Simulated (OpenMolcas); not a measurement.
# Tc³⁺ among point charges: CASSCF and CASPT2 levels and susceptibility, part 2 of 2

How does a field of 6 point charges split the states of Tc³⁺, and what χT follows?

OpenMolcas 26.06; ANO-RCC-VDZP, DKH2, active space 4 electrons in 5 orbitals (4d), orbitals: per spin and parity. Surroundings: 6 point charges of -1.5 e arranged as an octahedron (Oh), 1.82 Å from the ion.

### 7 CASPT2: IPEA 0.25, imaginary shift 0.1 (closed shells correlated: 4s 4p)

a.inp

```
>>> COPY JOB001 $Project.JobIph
&CASPT2
Multistate=5 1 2 3 4 5
NoMult
Frozen=8 6
IPEA=0.25
Imaginary=0.1
MaxIter=60
WThr=0.0 0.3 0.05
PrWF=0.5
NoMix
>>> COPY JOB002 $Project.JobIph
&CASPT2
Multistate=45 1 2 3 4 5 6 7 8 9 10 11 12 13 14 15 16 17 18 19 20 21 22
23 24 25 26 27 28 29 30 31 32 33 34 35 36 37 38 39 40 41 42 43 44 45
NoMult
Frozen=8 6
IPEA=0.25
Imaginary=0.1
MaxIter=60
WThr=0.0 0.3 0.05
PrWF=0.5
NoMix
>>> COPY JOB003 $Project.JobIph
&CASPT2
Multistate=50 1 2 3 4 5 6 7 8 9 10 11 12 13 14 15 16 17 18 19 20 21 22
23 24 25 26 27 28 29 30 31 32 33 34 35 36 37 38 39 40 41 42 43 44 45 46
47 48 49 50
NoMult
Frozen=8 6
IPEA=0.25
Imaginary=0.1
MaxIter=60
WThr=0.0 0.3 0.05
PrWF=0.5
NoMix
```

The log of the run:

```text
Orbital specifications:
      -----------------------

      Symmetry species                           1   2
                                                ag  au
      Frozen orbitals                            8   6
      Inactive orbitals                          1   3
      Active orbitals                            5   0
      Secondary orbitals                         7  13
      Deleted orbitals                           0   0
      Number of basis functions                 21  22
Type of calculation                        SS-CASPT2
      Fock operator                              state-specific
      IPEA shift                                 0.25
      Real shift                                 0.00
      Imaginary shift                            0.10
      The input orbitals will be transformed to quasi-canonical
Reference energy:       -4288.6002997343
      E2 (Non-variational):      -0.2191315953
      Shift correction:          -0.0001417558
      E2 (Variational):          -0.2192733511
      Total energy:           -4288.8195730854
      Residual norm:              0.0000004493
      Reference weight:           0.95069
      Contributions to the CASPT2 correlation energy
      Active & Virtual Only:         -0.0323676981
      One Inactive Excited:          -0.1060757042
      Two Inactive Excited:          -0.0806881929
Reference energy:       -4288.6002997343
      E2 (Non-variational):      -0.2190837101
      Shift correction:          -0.0001416885
      E2 (Variational):          -0.2192253986
      Total energy:           -4288.8195251330
      Residual norm:              0.0000001735
      Reference weight:           0.95071
      Contributions to the CASPT2 correlation energy
      Active & Virtual Only:         -0.0323678594
      One Inactive Excited:          -0.1060267769
      Two Inactive Excited:          -0.0806890738
::    CASPT2 Root  1     Total energy:  -4288.81957309
::    CASPT2 Root  2     Total energy:  -4288.81952513
::    CASPT2 Root  3     Total energy:  -4288.75643685
::    CASPT2 Root  4     Total energy:  -4288.75643684
::    CASPT2 Root  5     Total energy:  -4288.75643685
Orbital specifications:
      -----------------------

      Symmetry species                           1   2
                                                ag  au
      Frozen orbitals                            8   6
      Inactive orbitals                          1   3
      Active orbitals                            5   0
      Secondary orbitals                         7  13
      Deleted orbitals                           0   0
      Number of basis functions                 21  22
Type of calculation                        SS-CASPT2
      Fock operator                              state-specific
      IPEA shift                                 0.25
      Real shift                                 0.00
      Imaginary shift                            0.10
      The input orbitals will be transformed to quasi-canonical
Reference energy:       -4288.5715038503
      E2 (Non-variational):      -0.2260037026
      Shift correction:          -0.0001734253
      E2 (Variational):          -0.2261771279
      Total energy:           -4288.7976809783
      Residual norm:              0.0000004083
      Reference weight:           0.94785
      Contributions to the CASPT2 correlation energy
      Active & Virtual Only:         -0.0373044993
      One Inactive Excited:          -0.1055858625
      Two Inactive Excited:          -0.0831133409
Reference energy:       -4288.5715038503
      E2 (Non-variational):      -0.2260431900
      Shift correction:          -0.0001752311
      E2 (Variational):          -0.2262184211
      Total energy:           -4288.7977222714
      Residual norm:              0.0000000614
      Reference weight:           0.94785
      Contributions to the CASPT2 correlation energy
      Active & Virtual Only:         -0.0373179971
      One Inactive Excited:          -0.1056092515
      Two Inactive Excited:          -0.0831159414
::    CASPT2 Root  1     Total energy:  -4288.79768098
::    CASPT2 Root  2     Total energy:  -4288.79772227
::    CASPT2 Root  3     Total energy:  -4288.79768052
::    CASPT2 Root  4     Total energy:  -4288.74521051
::    CASPT2 Root  5     Total energy:  -4288.74528120
::    CASPT2 Root  6     Total energy:  -4288.74798547
::    CASPT2 Root  7     Total energy:  -4288.74807097
::    CASPT2 Root  8     Total energy:  -4288.74829011
::    CASPT2 Root  9     Total energy:  -4288.74483421
::    CASPT2 Root 10     Total energy:  -4288.74488279
::    CASPT2 Root 11     Total energy:  -4288.74520568
::    CASPT2 Root 12     Total energy:  -4288.73681907
::    CASPT2 Root 13     Total energy:  -4288.73660499
::    CASPT2 Root 14     Total energy:  -4288.72287721
::    CASPT2 Root 15     Total energy:  -4288.72260624
::    CASPT2 Root 16     Total energy:  -4288.69924089
::    CASPT2 Root 17     Total energy:  -4288.69912497
::    CASPT2 Root 18     Total energy:  -4288.69932226
::    CASPT2 Root 19     Total energy:  -4288.68971916
::    CASPT2 Root 20     Total energy:  -4288.68956254
::    CASPT2 Root 21     Total energy:  -4288.68957524
::    CASPT2 Root 22     Total energy:  -4288.67527684
::    CASPT2 Root 23     Total energy:  -4288.67670221
::    CASPT2 Root 24     Total energy:  -4288.67670235
::    CASPT2 Root 25     Total energy:  -4288.67559752
::    CASPT2 Root 26     Total energy:  -4288.67555089
::    CASPT2 Root 27     Total energy:  -4288.67550618
::    CASPT2 Root 28     Total energy:  -4288.66855263
::    CASPT2 Root 29     Total energy:  -4288.66853580
::    CASPT2 Root 30     Total energy:  -4288.65682726
Orbital specifications:
      -----------------------

      Symmetry species                           1   2
                                                ag  au
      Frozen orbitals                            8   6
      Inactive orbitals                          1   3
      Active orbitals                            5   0
      Secondary orbitals                         7  13
      Deleted orbitals                           0   0
      Number of basis functions                 21  22
Type of calculation                        SS-CASPT2
      Fock operator                              state-specific
      IPEA shift                                 0.25
      Real shift                                 0.00
      Imaginary shift                            0.10
      The input orbitals will be transformed to quasi-canonical
Reference energy:       -4288.5306900074
      E2 (Non-variational):      -0.2312930936
      Shift correction:          -0.0001827776
      E2 (Variational):          -0.2314758712
      Total energy:           -4288.7621658786
      Residual norm:              0.0000003831
      Reference weight:           0.94587
      Contributions to the CASPT2 correlation energy
      Active & Virtual Only:         -0.0386869716
      One Inactive Excited:          -0.1091939800
      Two Inactive Excited:          -0.0834121421
Reference energy:       -4288.5306900074
      E2 (Non-variational):      -0.2309348769
      Shift correction:          -0.0001823521
      E2 (Variational):          -0.2311172290
      Total energy:           -4288.7618072364
      Residual norm:              0.0000001272
      Reference weight:           0.94602
      Contributions to the CASPT2 correlation energy
      Active & Virtual Only:         -0.0385195666
      One Inactive Excited:          -0.1090586371
      Two Inactive Excited:          -0.0833566732
::    CASPT2 Root  1     Total energy:  -4288.76216588
::    CASPT2 Root  2     Total energy:  -4288.76180724
::    CASPT2 Root  3     Total energy:  -4288.76183146
::    CASPT2 Root  4     Total energy:  -4288.75617883
::    CASPT2 Root  5     Total energy:  -4288.75623124
::    CASPT2 Root  6     Total energy:  -4288.73635018
::    CASPT2 Root  7     Total energy:  -4288.70902130
::    CASPT2 Root  8     Total energy:  -4288.71097551
::    CASPT2 Root  9     Total energy:  -4288.71077451
::    CASPT2 Root 10     Total energy:  -4288.71093071
::    CASPT2 Root 11     Total energy:  -4288.70355052
::    CASPT2 Root 12     Total energy:  -4288.70431648
::    CASPT2 Root 13     Total energy:  -4288.70375789
::    CASPT2 Root 14     Total energy:  -4288.69738450
::    CASPT2 Root 15     Total energy:  -4288.69724793
::    CASPT2 Root 16     Total energy:  -4288.64563691
::    CASPT2 Root 17     Total energy:  -4288.64583329
::    CASPT2 Root 18     Total energy:  -4288.64569718
::    CASPT2 Root 19     Total energy:  -4288.65102670
::    CASPT2 Root 20     Total energy:  -4288.64286186
::    CASPT2 Root 21     Total energy:  -4288.64277479
::    CASPT2 Root 22     Total energy:  -4288.64789686
::    CASPT2 Root 23     Total energy:  -4288.64748601
::    CASPT2 Root 24     Total energy:  -4288.64748063
::    CASPT2 Root 25     Total energy:  -4288.64623613
::    CASPT2 Root 26     Total energy:  -4288.64613691
::    CASPT2 Root 27     Total energy:  -4288.64627685
::    CASPT2 Root 28     Total energy:  -4288.63895536
::    CASPT2 Root 29     Total energy:  -4288.61290024
::    CASPT2 Root 30     Total energy:  -4288.61291406
```

Time for this run: 7.8 s (1 thread of Arm Neoverse V1, shared host).

SS-CASPT2: lowest energy less the reference's lowest, -0.2192 hartree; reference weights 0.931 to 0.952.

Spin-free states, with their symmetry labels:

| state | degeneracy | E (cm-1) | free-ion L (%) |
| --- | --- | --- | --- |
| 5E | 2 | 0 | D (100) |
| 3T1 | 3 | 4797 | H (43) |
| 1T2 | 3 | 12645 | G (52) |
| 5T2 | 3 | 13852 | D (100) |
| 1E | 2 | 13902 | I (66) |
| 3T1 | 3 | 15678 | H (45) |
| 3E | 2 | 16308 | H (89) |
| 3T2 | 3 | 16367 | F (54) |
| 3A1 | 1 | 18157 | G (100) |
| 3A2 | 1 | 18204 | F (100) |
| 1A1 | 1 | 18260 | G (41) |
| 3E | 2 | 21247 | G (54) |
| 1T2 | 3 | 23847 | I (62) |
| 1A2 | 1 | 24258 | I (94) |
| 1T1 | 3 | 25388 | G (45) |
| 3T1 | 3 | 26407 | H (44) |
| 1E | 2 | 26827 | D (54) |
| 3T2 | 3 | 28516 | H (33) |
| 3T1 | 3 | 31456 | F (41) |
| 3T2 | 3 | 31604 | D (40) |
| 3E | 2 | 33142 | D (54) |
| 3T2 | 3 | 35727 | G (50) |
| 1A1 | 1 | 36986 | S (43) |
| 1T1 | 3 | 37734 | F (46) |

With spin-orbit coupling:

| E (cm-1) | Degeneracy | Label | 2S+1 |
| --- | --- | --- | --- |
| 0 | 1 | A1 | 5 |
| 200 | 3 | T1 | 5 |
| 370 | 2 | E | 5 |
| 480 | 3 | T2 | 5 |
| 580 | 1 | A2 | 5 |
| 4790 | 1 | A1 | 3 |
| 5230 | 3 | T1 | 3 |
| 5650 | 3 | T2 | 3 |
| 5770 | 2 | E | 3 |
| 12660 | 3 | T2 | 1 |
| 13380 | 1 | A1 | 5 |
| 13550 | 2 | E | 1 |
| 13590 | 3 | T1 | 5 |
| 13820 | 3 | T2 | 5 |
| 14150 | 3 | T1 | 5 |
| 14640 | 2 | E | 5 |
| 14700 | 3 | T2 | 5 |
| 15950 | 1 | A1 | 3 |
| 16220 | 3 | T1 | 3 |
| 16770 | 3 | T1 | 3 |
| 16850 | 2 | E | 3 |
| 16910 | 3 | T2 | 3 |
| 17070 | 3 | T2 | 3 |
| 17250 | 3 | T1 | 3 |

Powder χT (cm³ K/mol): 0.03 at 2 K, 0.09 at 5 K, 0.17 at 10 K, 0.35 at 20 K, 0.86 at 50 K, 1.57 at 100 K, 2.00 at 150 K, 2.24 at 200 K, 2.38 at 250 K, 2.47 at 300 K.

A ligand-field fit to the states below 45000 cm-1 gives 10Dq = 14176 cm-1, B = 692 cm-1 and C = 3079 cm-1 (C/B = 4.45), with a deviation of 573 cm-1.

### 8 The methods side by side

A. CASSCF
B. SS-CASPT2, IPEA 0.25, imaginary shift 0.1 (closed shells correlated: 4s 4p)

| method | ground state | first state of that spin (cm-1) | first gap with spin-orbit (cm-1) | χT at 300 K |
| --- | --- | --- | --- | --- |
| A | 5E | 5T2 13250 | 154.9 | 2.57 |
| B | 5E | 5T2 13850 | 200.8 | 2.47 |

### 9 Results

What follows sums up all 2 parts.

```
                                            quantity                                                                        value
                                              method  SS-CASPT2, IPEA 0.25, imaginary shift 0.1 (closed shells correlated: 4s 4p)
                              spin-free ground state                                               5E, 2-fold in its orbital part
first state of the same spin within the active space                                                            5T2 at 13900 cm⁻¹
                                        lowest level                                                                    1-fold A1
                                          next level                                                                   200.8 cm⁻¹
                                         χT at 300 K                                                               2.47 cm³ K/mol
                           effective moment at 300 K                                                                      4.45 μB
```

Cost by method:

| method | time of its own steps | time with the reference |
| --- | --- | --- |
| A. CASSCF | 27 s | 27 s |
| B. SS-CASPT2, IPEA 0.25, imaginary shift 0.1, +4s 4p | 7.8 s | 35 s |

Times are of one thread on a shared host.

**Reading.** The spin-free ground state (5E) comes to 100 % from free-ion D terms and keeps the highest spin of the shell. χT at 300 K is 2.47, against 3.01 cm³ K/mol for the spin alone, so spin-orbit coupling lowers it. An active space of the d shell alone favours high spin; real ions in strong fields can be low spin. A ligand-field fit to the states below 45000 cm-1 gives 10Dq = 14176 cm-1, B = 692 cm-1 and C = 3079 cm-1 (C/B = 4.45), with a deviation of 573 cm-1. CASPT2 does not keep the components of a term degenerate, and the means are used. An orbital doublet at a regular site is open to a Jahn-Teller distortion, which this geometry leaves out. The field of point charges can differ much from that of real complexes. With metal d orbitals alone active, the gaps between spin states are rough; where two lie within a few thousand cm-1, their order is open. This is an electrostatic model: the charges have no orbitals.
